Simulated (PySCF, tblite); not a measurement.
# C₇H₁₄GeO: geometry, infrared bands and NMR shifts

Aim: predict the infrared bands and NMR shifts of C₇H₁₄GeO (`[GeH3][O]C1CCC=CCC1`).

The runs use tblite 0.8.0 and PySCF 2.14.0, with density-fitted response routines of our own; the level of theory stands in each step. All values are computed, except where a source is named. Atoms are numbered from 0 throughout.

## Step 1: The starting structure

23 atoms, charge 0, multiplicity 1; geometry from: force field or distance geometry start.

Bonds of the start (Å): Ge0–O1 1.81, O1–C2 1.39, C2–C3 1.54, C3–C4 1.53, C4–C5 1.50, C5–C6 1.34, C6–C7 1.51, C7–C8 1.54, C8–C2 1.54, Ge0–H9 1.55, Ge0–H10 1.55, Ge0–H11 1.54, C2–H12 1.11, C3–H13 1.12, C3–H14 1.12, C4–H15 1.11, C4–H16 1.11, C5–H17 1.09, C6–H18 1.09, C7–H19 1.11, C7–H20 1.11, C8–H21 1.11, C8–H22 1.12.

## Step 2: Relaxing the molecule with GFN2-xTB

The job: settings as JSON, then the geometry in Å.

```
{"job": {"kind": "relax", "xc": "GFN2-xTB", "basis": "xTB"}, "charge": 0, "multiplicity": 1}
Ge     3.384000    -0.032100    -0.140400
O      1.939600    -0.090200     0.952200
C      0.765000     0.142300     0.237800
C      0.146600    -1.200800    -0.199100
C     -1.050700    -1.063700    -1.134000
C     -2.325400    -0.747600    -0.402700
C     -2.499500     0.382000     0.302000
C     -1.445400     1.455400     0.435100
C     -0.188300     0.938600     1.151500
H      3.183400    -1.001300    -1.328800
H      3.546500     1.413400    -0.676600
H      4.642700    -0.438000     0.650700
H      0.929900     0.774700    -0.661700
H      0.932000    -1.792200    -0.727000
H     -0.142300    -1.793600     0.707800
H     -0.855200    -0.286200    -1.901500
H     -1.193000    -2.023100    -1.671500
H     -3.134100    -1.472200    -0.443500
H     -3.452100     0.532600     0.813800
H     -1.877700     2.285800     1.032600
H     -1.203700     1.867400    -0.566800
H      0.360700     1.832500     1.526900
H     -0.467700     0.343500     2.053200
```

The run is started by

```bash
$ OMP_NUM_THREADS=1 python probes_run.py task.json out
```

The driver reads the jobs from task.json and runs them one after another.

**Question.** This job is followed by: GFN2-xTB harmonic vibrations, gas phase; GIAO PBE0/pcSseg-1 NMR shielding, non-relativistic, gas phase. Predict these results of the whole session: strongest single infrared mode (GFN2-xTB); zero-point energy (GFN2-xTB); 13C shifts against TMS (PBE0/pcSseg-1, means over atoms taken as alike); 1H shifts against TMS (PBE0/pcSseg-1, means over atoms taken as alike); 73Ge shifts against GeMe4 (PBE0/pcSseg-1); 17O shifts against H2O (PBE0/pcSseg-1).

The runs gave:

| quantity | value |
| --- | --- |
| strongest single infrared mode (GFN2-xTB) | 1963 cm⁻¹, 536 km/mol |
| zero-point energy (GFN2-xTB) | 117.6 kcal/mol |
| 13C shifts against TMS (PBE0/pcSseg-1, means over atoms taken as alike) | 141.8, 85.0, 39.3, 26.4 ppm |
| 1H shifts against TMS (PBE0/pcSseg-1, means over atoms taken as alike) | 6.30, 4.81, 3.63, 2.21, 2.04, 2.00, 1.11 ppm |
| 73Ge shifts against GeMe4 (PBE0/pcSseg-1) | -102 ppm |
| 17O shifts against H2O (PBE0/pcSseg-1) | 47.2 ppm |

In words: Relaxing lowered the energy by 0.313 eV in 147 steps; the close pair that moved most is Ge0–O1, from 1.812 to 1.738 Å. No mode is imaginary among the 63: a minimum at this level. The strongest single mode, at 1963 cm⁻¹, moves mainly H9 and H10. GFN2-xTB is a fitted tight-binding method: band positions and strengths are rough. Its intensities can rank the bands wrongly. The most deshielded carbon is C5, C6 (mean) (alkene CH), at 141.8 ppm: the olefinic region. H17, H18 (mean) (hydrogen on an alkene CH) lies farthest downfield among hydrogen, at 6.30 ppm; a vinylic proton, deshielded by the sp2 carbon and the C=C anisotropy. At PBE0/pcSseg-1: Shielding is most anisotropic at Ge0 (span 333 ppm, paramagnetic term -1323 ppm). Spin-orbit coupling is left out, which matters for shieldings and couplings at and beside the heavy atoms.

Wall-clock with 23 atoms in the input: PBE0/pcSseg-1 NMR shielding in PySCF, 2 min, on one thread of Arm Neoverse N1. The hosts were shared with other jobs, which can slow a run.
